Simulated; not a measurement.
Run this with the DFT code, driven from Python and show what comes out.

`c2h5fosi.xyz`
```text
10

F    -1.85340   -0.23140   -0.65840
C    -0.89530   -0.07240    0.21900
C     0.23760   -1.09230    0.08350
O     1.44890   -0.14400    0.23630
Si    0.45260    1.14380   -0.24450
H    -1.25210    0.06710    1.24500
H     0.34350   -1.62990   -0.85760
H     0.32510   -1.83330    0.88560
H     0.63110    2.31290    0.74390
H     0.64500    1.42830   -1.64980
```

The script, `run_bde.py`:
```python
"""Cost of removing each kind of hydrogen from C2H5FOSi, fragments frozen."""

import logging
import sys

import dft as az

logging.basicConfig(stream=sys.stdout, format="%(levelname)s:%(name)s:%(message)s")
log = logging.getLogger("calc")
log.setLevel(logging.INFO)


def single_point(molecule, charge=0, unpaired=0):
    calc = (
        molecule.calculation()
        .basis(gaussian="def2-SVP")  # atom-centred Gaussian functions
        .functional("pbe0")
    )
    if charge:
        calc = calc.charge(charge)
    if unpaired:
        calc = calc.spin("collinear", total=unpaired)
    return calc.run(threads=1).report["free_energy_ev"]

def without(molecule, index):
    rest = az.Crystal.molecule()
    for i, site in enumerate(molecule.cartesian_sites):
        if i != index:
            rest = rest.atom(site.symbol, site.position_ang)
    return rest

mol = az.Crystal.molecule_from_extxyz("c2h5fosi.xyz")

whole = single_point(mol, 0)
hydrogen = single_point(az.Crystal.molecule().atom("H", (0, 0, 0)), 0, 1)
log.info(f"E(molecule) = {whole:.5f} eV, E(H) = {hydrogen:.5f} eV")
for index in [5, 7, 9]:
    radical = single_point(without(mol, index), 0, 1)
    log.info(f"H{index}: homolysis {23.060548 * (radical + hydrogen - whole):.1f} kcal/mol")
    anion = single_point(without(mol, index), -1)
    log.info(f"H{index}: loss of a proton {23.060548 * (anion - whole):.1f} kcal/mol")
```

```console
$ python run_bde.py
INFO:calc:E(molecule) = -14777.67144 eV, E(H) = -13.61361 eV
INFO:calc:H5: homolysis 104.0 kcal/mol
INFO:calc:H5: loss of a proton 409.5 kcal/mol
INFO:calc:H7: homolysis 103.8 kcal/mol
INFO:calc:H7: loss of a proton 420.3 kcal/mol
INFO:calc:H9: homolysis 88.8 kcal/mol
INFO:calc:H9: loss of a proton 388.6 kcal/mol
```

Total energies depend on the basis set; only differences at equal settings carry meaning. The geometry is a force-field or estimated start, not a minimum of this method, and the basis set is short of its limit. All parts are taken at fixed geometry, without zero-point energy. Anions want diffuse functions, which this basis lacks. Wall time of the script: 29 s on 1 thread of Arm Neoverse V1, with other jobs on the host, peak memory 0.3 GiB.
